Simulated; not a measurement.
# PbW: what a guessed cell relaxes into

The task: take a trial cell of PbW to zero force and stress.

Program: an electronic-structure code. Level of theory: DFT PBE, scalar-relativistic, plane waves, PAW. These are calculated values, not measurements.

## 1. Starting point

Symmetry: Pm-3m, No. 221, cubic system. Conventional cell: a = 3.569 Å, b = 3.569 Å, c = 3.569 Å, α = 90.00°, β = 90.00°, γ = 90.00°. Pb (site symmetry m-3m) is surrounded by 8 W at 3.09 Å. W (site symmetry m-3m) has 8 Pb at 3.09 Å as nearest neighbours.

Structure file:

```
CELL_PARAMETERS angstrom
3.56911 0.00000 0.00000
0.00000 3.56911 0.00000
0.00000 0.00000 3.56911
ATOMIC_POSITIONS crystal
Pb 0.00000 0.00000 0.00000
W 0.50000 0.50000 0.50000
```

The cell is invented: species swapped into a database cell of DyHg (Pm-3m, No. 221), with Pb on the Dy sites and W on the Hg sites. Lengths come from tabulated atomic sizes and are only a guess.

## 2. The guess as it stands, on a coarse mesh

File input.yaml:

```yaml
crystal:
  lattice:
    - [3.56910823, 0.0, 0.0]
    - [0.0, 3.56910823, 0.0]
    - [0.0, 0.0, 3.56910823]
  atoms:
    - { symbol: Pb, position: [0.0, 0.0, 0.0] }
    - { symbol: W, position: [0.5, 0.5, 0.5] }
basis:
  ecutwfc: 420
kpoints:
  mp_grid: { grid: [6, 6, 6] }
hamiltonian:
  xc: pbe
scf:
  occupations: { method: gaussian, width: 0.1 }
  lower_state_search: "off"
output:
  forces: true
  stress: true
  eigenvalues: true
```

Command:

```sh
$ dft run input.yaml --threads 1 --pin off --max-ram 2560MiB --backend cpu --events-out ev --progress --plain --runs-dir out
```

The log of the run (excerpt; [...] marks lines left out):

```text
[...]
SCF converged after 6 iterations
Free energy (F): -22288.227568 eV
[...]
E sigma→0 (E₀):  -22288.213907 eV
Entropy (-TS):   -0.027322 eV (-13.661 meV/atom)
Fermi energy:    15.093447 eV
[...]
--- Forces (eV/Å), atoms counted from 1 ---
  atom   1  Pb     0.00000000     0.00000000    -0.00000000
  atom   2  W      0.00000000     0.00000000     0.00000000
[...]
--- Stress (GPa, compression-positive) ---
      -13.568017       0.000000       0.000000
        0.000000     -13.568017       0.000000
        0.000000       0.000000     -13.568017
  P = ⅓ Tr σ = -13.5680 GPa (-135.680 kbar)
--- Band table (eV; the first three rows and the last of 20) ---
  k-point 0: bands = ["-59.1917", "-23.3612", "-23.3612", "-23.3612", "-1.7154", "-1.7154", "-1.4955", "-1.4955", "-1.4955", "3.6611", "13.1632", "13.1632", "15.8726", "15.8726", "15.8726", "17.2132", "17.2132", "17.2132"]
[...]
```

Run time: 0.85 s. Hardware: 1 thread of Arm Neoverse V2, shared host; peak memory 0.29 GiB.

From the probe: pressure -13.6 GPa, largest force 0.00 eV/Å, gap on this mesh none (metal). A cheap, loose relaxation comes first.

## 3. A loose first relaxation

input.yaml, as its differences from that of step 2:

```diff
@@ -21 +21,6 @@
   eigenvalues: true
+relax:
+  adjacent_minimum: "off"
+  f_tol: 0.04
+  max_steps: 70
+  cell: { stress_tol: 0.4 }
```

Command:

```sh
$ dft run input.yaml --threads 1 --pin off --max-ram 2560MiB --backend cpu --events-out ev --progress --plain --runs-dir out
```

The log of the run:

```text
Warning: RAYON_NUM_THREADS=1 ignored (pool sized by the plan → 1); use --threads N
Engine: dft, aarch64-unknown-linux-gnu
Pseudopotentials: kind: paw
Pseudopotential: Pb, paw, valence charge 14, recommended cutoff 420 eV (normal), Pb.paw
Pseudopotential: W, paw, valence charge 14, recommended cutoff 420 eV (normal), W.paw
Functional definition: PBE
  parameter kappa = 0.804
  parameter beta = 0.06672455060314922
  exchange = pbe_x(kappa = kappa, mu = beta*pi^2/3)
  correlation = pbe_c(beta = beta)
Crystal: 2 atoms, lattice volume = 45.465 Å³
Basis set: ecut = 420 eV, 895 PW (Γ), exchange–correlation on 48×48×48 points (8 copies of the dense FFT grid, shifted against one another)
Bands: 18, of which v1, the nominal top of the filled ones, is band 14 counted from 1 (13 counted from 0)
Symmetry: 48 space group operations
Space group: Pm-3m (ITA 221), of the structure as read, at distance tolerance 3.6e-5 Å
k-points: 20 of 216
Non-local potential: Pb, projectors of the file, l = 0: 2, l = 1: 2, l = 2: 2, l = 3: 2
Non-local potential: W, projectors of the file, l = 0: 3, l = 1: 2, l = 2: 2, l = 3: 1
PAW form: soft (Blöchl's): semilocal exchange-correlation on the pseudo side does not see the compensation charge
PAW one-centre angular grid: Pb, 590 points (default); XC on 64 Gauss nodes
PAW one-centre angular grid: W, 590 points (default); XC on 64 Gauss nodes
Initial density: superposition of atomic densities (neutral atoms: chi_scale 0, normalization atom), corrected by the library's trained network
Initial wavefunctions: pseudopotential atomic-orbital guess
Functional: x = pbe(κ = 0.804, μ = 0.2195149727645171), c = pbe(β = 0.06672455060314922)
SCF iter   1: F=—  HF=-22288.228842 eV  |F-HF|=—  |Δ(HF+E_count)|=         —  Δρ=4.33e-3  dr2=1.30e-2  ethr=1.77e-3  ⟨swp⟩=5.8  Hψ=1761  notcnv=0
preconditioner: auto → Kerker (q_TF=auto, 2.517 Å⁻¹)  [metal: Δε(μ)=0.045 eV  Ē_g=12.310 eV  σ=0.100 eV  W_gap=0.25  n_scr=18 (ndim 8)  ℏωp=24.6 eV  f_vac=0.000  D(μ)=5.51/eV (n_scr^D=80)]
SCF iter   2: F=—  HF=-22288.227314 eV  |F-HF|=—  |Δ(HF+E_count)|=   1.53e-3  Δρ=1.76e-3  dr2=1.30e-3  ethr=4.64e-5  ⟨swp⟩=1.4  Hψ=538  notcnv=0
SCF iter   3: F=—  HF=-22288.227509 eV  |F-HF|=—  |Δ(HF+E_count)|=   1.96e-4  Δρ=6.58e-4  dr2=1.14e-4  ethr=4.63e-6  ⟨swp⟩=2.0  Hψ=418  notcnv=0
SCF iter   4: F=—  HF=-22288.227596 eV  |F-HF|=—  |Δ(HF+E_count)|=   8.68e-5  Δρ=9.08e-5  dr2=2.83e-6  ethr=4.07e-7  ⟨swp⟩=2.0  Hψ=451  notcnv=0  defer=1
SCF iter   5: F=—  HF=-22288.227568 eV  |F-HF|=—  |Δ(HF+E_count)|=   2.76e-5  Δρ=1.91e-5  dr2=1.21e-7  ethr=1.01e-8  ⟨swp⟩=2.8  Hψ=626  notcnv=0  defer=1
SCF iter   6: F=-22288.227568 eV  HF=-22288.227568 eV  |F-HF|=6.37e-10  |Δ(HF+E_count)|=   3.35e-8  Δρ=4.22e-6  dr2=4.22e-9  ethr=3.57e-10  ⟨swp⟩=6.3  Hψ=1489  notcnv=0
SCF 1 converged in 6 iterations: F = -22288.227568 eV  dr2 = 4.22e-9
relax step   1: F+E_penalty+E_count = -22288.22756830 eV  Δ(F+E_penalty+E_count) = +0.000e0 eV  max|allowed force component| = 3.846e-29 eV/Å  Δτ_max = 0.0000 Å  P = -13.568 GPa  Ω = 45.465 Å³  (6 SCF iters, dr2 threshold 1.00e-7 eV, accepted)
Crystal: 2 atoms, lattice volume = 39.135 Å³
Basis set: ecut = 420 eV, 751 PW (Γ), exchange–correlation on 48×48×48 points (8 copies of the dense FFT grid, shifted against one another)
Initial density: handed on by an earlier stage of this run
Initial wavefunctions: those handed on with the density
iter 1 solved again at ethr=1.36e-4 eV; its pass at ethr=3.10e-3 eV (dr2=3.82e-2 eV) is discarded
SCF iter   1: F=—  HF=-22288.500423 eV  |F-HF|=—  |Δ(HF+E_count)|=         —  Δρ=6.79e-3  dr2=3.77e-2  ethr=1.36e-4  ⟨swp⟩=1.6  Hψ=2385  notcnv=0
preconditioner: auto → none  [metal: Δε(μ)=0.043 eV  Ē_g=13.021 eV  σ=0.100 eV  W_gap=0.23  n_scr=6 (ndim 8)  ℏωp=26.5 eV  f_vac=0.000  D(μ)=5.67/eV (n_scr^D=80)]
SCF iter   2: F=—  HF=-22288.490050 eV  |F-HF|=—  |Δ(HF+E_count)|=   1.04e-2  Δρ=3.15e-3  dr2=2.52e-3  ethr=1.35e-4  ⟨swp⟩=2.3  Hψ=558  notcnv=0
SCF iter   3: F=—  HF=-22288.489844 eV  |F-HF|=—  |Δ(HF+E_count)|=   2.06e-4  Δρ=9.21e-4  dr2=1.30e-4  ethr=8.99e-6  ⟨swp⟩=2.0  Hψ=410  notcnv=0
SCF iter   4: F=—  HF=-22288.489887 eV  |F-HF|=—  |Δ(HF+E_count)|=   4.26e-5  Δρ=1.54e-4  dr2=7.00e-6  ethr=4.64e-7  ⟨swp⟩=2.0  Hψ=444  notcnv=0
iter 5 did not close the SCF: its close was put off for the readings that it lacked (scf_convergence_deferred on its scf_iter line)
SCF iter   5: F=-22288.489887 eV  HF=-22288.489887 eV  |F-HF|=2.61e-8  |Δ(HF+E_count)|=   5.01e-7  Δρ=8.78e-6  dr2=3.25e-8  ethr=2.50e-8  ⟨swp⟩=2.4  Hψ=542  notcnv=0
SCF iter   6: F=-22288.489887 eV  HF=-22288.489887 eV  |F-HF|=3.27e-10  |Δ(HF+E_count)|=   8.51e-9  Δρ=1.64e-6  dr2=3.56e-10  ethr=1.16e-10  ⟨swp⟩=3.9  Hψ=1566  notcnv=0
SCF 2 converged in 6 iterations: F = -22288.489887 eV  dr2 = 3.56e-10
relax step   2: F+E_penalty+E_count = -22288.48988722 eV  Δ(F+E_penalty+E_count) = -2.623e-1 eV  max|allowed force component| = 9.335e-30 eV/Å  Δτ_max = 0.0000 Å  P = +2.950 GPa  Ω = 39.135 Å³  energy of the carried Pulay correction = +1.223e-3 eV  (6 SCF iters, dr2 threshold 2.00e-7 eV, accepted)
Crystal: 2 atoms, lattice volume = 40.132 Å³
iter 1 solved again at ethr=5.92e-6 eV; its pass at ethr=3.10e-3 eV (dr2=1.66e-3 eV) is discarded
SCF iter   1: F=—  HF=-22288.496633 eV  |F-HF|=—  |Δ(HF+E_count)|=         —  Δρ=1.42e-3  dr2=1.86e-3  ethr=5.92e-6  ⟨swp⟩=2.1  Hψ=2202  notcnv=0
preconditioner: auto → none  [metal: Δε(μ)=0.016 eV  Ē_g=13.002 eV  σ=0.100 eV  W_gap=0.09  n_scr=6 (ndim 8)  ℏωp=26.2 eV  f_vac=0.000  D(μ)=5.61/eV (n_scr^D=80)]
SCF iter   2: F=—  HF=-22288.496148 eV  |F-HF|=—  |Δ(HF+E_count)|=   4.85e-4  Δρ=5.89e-4  dr2=1.13e-4  ethr=5.92e-6  ⟨swp⟩=2.4  Hψ=505  notcnv=0
SCF iter   3: F=—  HF=-22288.496114 eV  |F-HF|=—  |Δ(HF+E_count)|=   3.43e-5  Δρ=1.60e-4  dr2=4.49e-6  ethr=4.04e-7  ⟨swp⟩=2.1  Hψ=429  notcnv=0
SCF iter   4: F=—  HF=-22288.496116 eV  |F-HF|=—  |Δ(HF+E_count)|=   2.10e-6  Δρ=3.40e-5  dr2=3.13e-7  ethr=1.60e-8  ⟨swp⟩=2.1  Hψ=464  notcnv=0
iter 5 did not close the SCF: its close was put off for the readings that it lacked (scf_convergence_deferred on its scf_iter line)
SCF iter   5: F=-22288.496116 eV  HF=-22288.496116 eV  |F-HF|=2.00e-9  |Δ(HF+E_count)|=   5.25e-8  Δρ=2.33e-6  dr2=2.80e-9  ethr=1.12e-9  ⟨swp⟩=2.1  Hψ=528  notcnv=0
SCF iter   6: F=-22288.496116 eV  HF=-22288.496116 eV  |F-HF|=0.00e0  |Δ(HF+E_count)|=  3.67e-10  Δρ=3.03e-7  dr2=2.46e-11  ethr=1.00e-11  ⟨swp⟩=2.8  Hψ=1409  notcnv=0
SCF 3 converged in 6 iterations: F = -22288.496116 eV  dr2 = 2.46e-11
relax step   3: F+E_penalty+E_count = -22288.49611590 eV  Δ(F+E_penalty+E_count) = -6.229e-3 eV  max|allowed force component| = 6.442e-30 eV/Å  Δτ_max = 0.0000 Å  P = -0.791 GPa  Ω = 40.132 Å³  energy of the carried Pulay correction = +1.013e-3 eV  (6 SCF iters, dr2 threshold 2.00e-7 eV, accepted)
Crystal: 2 atoms, lattice volume = 39.917 Å³
iter 1 solved again at ethr=2.06e-7 eV; its pass at ethr=3.10e-3 eV (dr2=5.77e-5 eV) is discarded
SCF iter   1: F=—  HF=-22288.496754 eV  |F-HF|=—  |Δ(HF+E_count)|=         —  Δρ=2.92e-4  dr2=7.70e-5  ethr=2.06e-7  ⟨swp⟩=3.0  Hψ=2162  notcnv=0
preconditioner: auto → none  [metal: Δε(μ)=0.042 eV  Ē_g=13.046 eV  σ=0.100 eV  W_gap=0.22  n_scr=6 (ndim 8)  ℏωp=26.3 eV  f_vac=0.000  D(μ)=5.59/eV (n_scr^D=80)]
SCF iter   2: F=—  HF=-22288.496715 eV  |F-HF|=—  |Δ(HF+E_count)|=   3.89e-5  Δρ=1.25e-4  dr2=4.69e-6  ethr=2.06e-7  ⟨swp⟩=2.3  Hψ=540  notcnv=0
SCF iter   3: F=—  HF=-22288.496714 eV  |F-HF|=—  |Δ(HF+E_count)|=   5.97e-7  Δρ=3.40e-5  dr2=2.04e-7  ethr=1.68e-8  ⟨swp⟩=2.4  Hψ=471  notcnv=0
iter 4 did not close the SCF: its close was put off for the readings that it lacked (scf_convergence_deferred on its scf_iter line)
SCF iter   4: F=-22288.496715 eV  HF=-22288.496715 eV  |F-HF|=1.58e-9  |Δ(HF+E_count)|=   9.00e-8  Δρ=7.47e-6  dr2=1.40e-8  ethr=7.27e-10  ⟨swp⟩=2.0  Hψ=440  notcnv=0
iter 5 did not close the SCF: its close was put off for the readings that it lacked (scf_convergence_deferred on its scf_iter line)
SCF iter   5: F=-22288.496715 eV  HF=-22288.496715 eV  |F-HF|=8.37e-11  |Δ(HF+E_count)|=   1.91e-9  Δρ=4.92e-7  dr2=1.40e-10  ethr=5.01e-11  ⟨swp⟩=2.3  Hψ=524  notcnv=0
SCF iter   6: F=-22288.496715 eV  HF=-22288.496715 eV  |F-HF|=0.00e0  |Δ(HF+E_count)|=  7.28e-12  Δρ=5.99e-8  dr2=5.21e-13  ethr=1.00e-12  ⟨swp⟩=1.9  Hψ=1089  notcnv=0
SCF 4 converged in 6 iterations: F = -22288.496715 eV  dr2 = 5.21e-13
relax step   4: F+E_penalty+E_count = -22288.49671455 eV  Δ(F+E_penalty+E_count) = -5.987e-4 eV  max|allowed force component| = 1.867e-29 eV/Å  Δτ_max = 0.0000 Å  P = -0.030 GPa  Ω = 39.917 Å³  energy of the carried Pulay correction = +1.058e-3 eV  (6 SCF iters, dr2 threshold 2.00e-7 eV, accepted)
Initial wavefunctions: pseudopotential atomic-orbital guess (no wavefunctions were taken with the density)
iter 1 solved again at ethr=1.22e-8 eV; its pass at ethr=3.10e-3 eV (dr2=3.42e-6 eV) is discarded
SCF iter   1: F=—  HF=-22288.495895 eV  |F-HF|=—  |Δ(HF+E_count)|=         —  Δρ=2.09e-4  dr2=2.73e-6  ethr=1.22e-8  ⟨swp⟩=3.7  Hψ=2887  notcnv=0
preconditioner: auto → none  [metal: Δε(μ)=0.041 eV  Ē_g=13.053 eV  σ=0.100 eV  W_gap=0.22  n_scr=6 (ndim 8)  ℏωp=26.3 eV  f_vac=0.000  D(μ)=5.59/eV (n_scr^D=80)]
SCF iter   2: F=—  HF=-22288.495875 eV  |F-HF|=—  |Δ(HF+E_count)|=   1.98e-5  Δρ=9.97e-5  dr2=5.40e-7  ethr=9.73e-9  ⟨swp⟩=2.0  Hψ=595  notcnv=0
SCF iter   3: F=—  HF=-22288.495876 eV  |F-HF|=—  |Δ(HF+E_count)|=   3.88e-7  Δρ=1.50e-5  dr2=1.78e-8  ethr=1.93e-9  ⟨swp⟩=2.8  Hψ=662  notcnv=0
iter 4 did not close the SCF: its close was put off for the readings that it lacked (scf_convergence_deferred on its scf_iter line)
SCF iter   4: F=-22288.495876 eV  HF=-22288.495876 eV  |F-HF|=2.55e-10  |Δ(HF+E_count)|=   1.18e-8  Δρ=2.42e-6  dr2=7.79e-10  ethr=6.37e-11  ⟨swp⟩=2.2  Hψ=563  notcnv=0
iter 5 did not close the SCF: its close was put off for the readings that it lacked (scf_convergence_deferred on its scf_iter line)
SCF iter   5: F=-22288.495876 eV  HF=-22288.495876 eV  |F-HF|=7.28e-12  |Δ(HF+E_count)|=  3.93e-10  Δρ=3.15e-7  dr2=1.33e-11  ethr=2.78e-12  ⟨swp⟩=2.3  Hψ=471  notcnv=0
SCF iter   6: F=-22288.495876 eV  HF=-22288.495876 eV  |F-HF|=0.00e0  |Δ(HF+E_count)|=    0.00e0  Δρ=2.91e-8  dr2=1.47e-13  ethr=1.00e-12  ⟨swp⟩=3.4  Hψ=1232  notcnv=0
SCF 5 converged in 6 iterations: F = -22288.495876 eV  dr2 = 1.47e-13
relax step   5: F+E_penalty+E_count = -22288.49587560 eV  Δ(F+E_penalty+E_count) = +8.389e-4 eV  max|allowed force component| = 4.996e-30 eV/Å  Δτ_max = 0.0000 Å  P = -0.044 GPa  Ω = 39.917 Å³  stress off target by 4.42e-2 GPa  SCF on the basis re-selected at this cell (its energy is not comparable with the rows above)  (6 SCF iters)
basis re-selected at this cell: Δ(F+E_penalty+E_count) = +8.389e-4 eV, ΔP = -0.015 GPa vs the last step (what re-selecting the basis moved, of the pressure what is left beyond the Pulay correction that the steps carried, after the strain that the cell walked since its last selection, with what the two solves' SCF thresholds leave and, on support functions, any second-order correction that the steps lacked; it is no measure of the basis error at this ecutwfc). This SCF's stress stands 4.42e-2 GPa from its target on what of the cell is left free (relax.cell.stress_tol is 4.00e-1 GPa) and its largest allowed force component is 5.00e-30 eV/Å (relax.f_tol is 4.00e-2 eV/Å): within both
SCF converged after 6 iterations
Free energy (F): -22288.495876 eV
Harris-Foulkes:  -22288.495876 eV  (|F-HF|=0.00e0)
Internal energy: -22288.467907 eV  (E = F + TS)
E sigma→0 (E₀):  -22288.481891 eV
Entropy (-TS):   -0.027969 eV (-13.984 meV/atom)
Fermi energy:    17.735124 eV
--- Per-component energies (eV) ---
  E_band       = -89.373064
  E_kinetic    = 742.668753
  E_local      = -1492.323294  (includes V_loc(G=0)·N_el)
  E_nonlocal   = 353.656689
  E_hartree    = 572.997980
  E_xc         = -485.408252
  E_vxc        = -368.903134  (∫ρ·V_xc dr)
  E_paw        = -18974.688667  (= ΣΔE_a)
  E_vpaw       = -470.468024  (= ΣTr[D̂ρ^β])
  E_aug_tail   = -0.000009  (compensation charges beyond the density's cutoff)
  E_ewald      = -3005.371107
  E_smearing   = -0.027969  (= −TS)
  E_closure    = -0.000000  (closes the sum)
  Σ components = -22288.495876   (vs F -22288.495876, Δ=0.00e0)
--- Forces (eV/Å), atoms counted from 1 ---
  atom   1  Pb     0.00000000     0.00000000    -0.00000000
  atom   2  W     -0.00000000     0.00000000    -0.00000000
  max |Σ_I F_I| component: 6.84e-30 eV/Å
--- Stress (GPa, compression-positive) ---
       -0.044175      -0.000000      -0.000000
       -0.000000      -0.044175      -0.000000
       -0.000000      -0.000000      -0.044175
  P = ⅓ Tr σ = -0.0442 GPa (-0.442 kbar)
--- Band table (eV; the first three rows and the last of 20) ---
  k-point 0: bands = ["-56.4112", "-20.6137", "-20.6137", "-20.6137", "0.6140", "0.6140", "0.9506", "0.9506", "0.9506", "5.2798", "15.4020", "15.4020", "18.6875", "18.6875", "18.6875", "20.0315", "20.0315", "20.0315"]
  k-point 1: bands = ["-56.4105", "-20.6395", "-20.6119", "-20.6119", "0.6252", "0.6971", "0.9298", "0.9298", "0.9575", "5.7072", "14.9135", "15.4194", "17.5368", "17.5368", "18.3608", "18.6472", "21.6564", "21.6564"]
  k-point 2: bands = ["-56.4091", "-20.6908", "-20.6085", "-20.6085", "0.6478", "0.8619", "0.8886", "0.8886", "0.9711", "6.9203", "12.5324", "15.4553", "16.4855", "16.4855", "18.5671", "18.8243", "24.1781", "24.1781"]
  k-point 19: bands = ["-56.4029", "-20.6942", "-20.6942", "-20.6942", "0.7451", "0.7451", "0.7451", "1.1780", "1.1780", "11.8316", "12.9919", "12.9919", "12.9919", "19.9475", "19.9475", "21.0073", "21.0073", "21.0073"]
--- Relaxed structure (4 steps of the walk, 4 accepted, 1 SCFs on fresh bases) ---
  F+E_penalty+E_count = -22288.49587560 eV   max|allowed force component| = 4.996e-30 eV/Å   (the final SCF, on the basis selected at the relaxed cell)
  cell:  # Å, volume = 39.9171 Å³
    - [3.417587794088397, 2.0021646713525637e-33, 1.1555579666323417e-33]
    - [1.9379670065396557e-33, 3.417587794088397, -2.5679065925163143e-34]
    - [1.1555579666323417e-33, -2.5679065925163143e-34, 3.417587794088397]
  atoms:
    - { symbol: Pb, position: [-1.1803989909684719e-35, 1.6862842727964007e-36, -2.2483790304139458e-36] }
    - { symbol: W, position: [0.5000000000000001, 0.5000000000000001, 0.5000000000000001] }
```

Wall time 4.5 s (1 thread of Arm Neoverse V2, shared host); peak memory 0.31 GiB.

Relaxation path:

| step | E - E(step 1) (eV/cell) | largest force component (eV/Å) | pressure (GPa) | volume (Å³) |
| --- | --- | --- | --- | --- |
| 1 | 0.0000 | 0.0000 | -13.57 | 45.47 |
| 2 | -0.2623 | 0.0000 | 2.95 | 39.13 |
| 3 | -0.2685 | 0.0000 | -0.79 | 40.13 |
| 4 | -0.2691 | 0.0000 | -0.03 | 39.92 |
| 5 | -0.2683 | 0.0000 | -0.04 | 39.92 |

Step 1 is the start. Step 5 repeats the geometry before it on a plane-wave basis chosen anew for that cell, so its energy need not be comparable with the rows above.

|  | before | after | change |
| --- | --- | --- | --- |
| a (Å) | 3.569 | 3.418 | -4.2 % |
| b (Å) | 3.569 | 3.418 | -4.2 % |
| c (Å) | 3.569 | 3.418 | -4.2 % |
| volume (Å³/atom) | 22.73 | 19.96 | -12.2 % |
| shortest distance (Å) | 3.091 | 2.960 | -4.2 % |
| space group (0.01 Å) | Pm-3m | Pm-3m | same |

The run keeps the 48 symmetry operations of the start, so it could not have lowered the symmetry.

(Continued in part 2 of 2.)
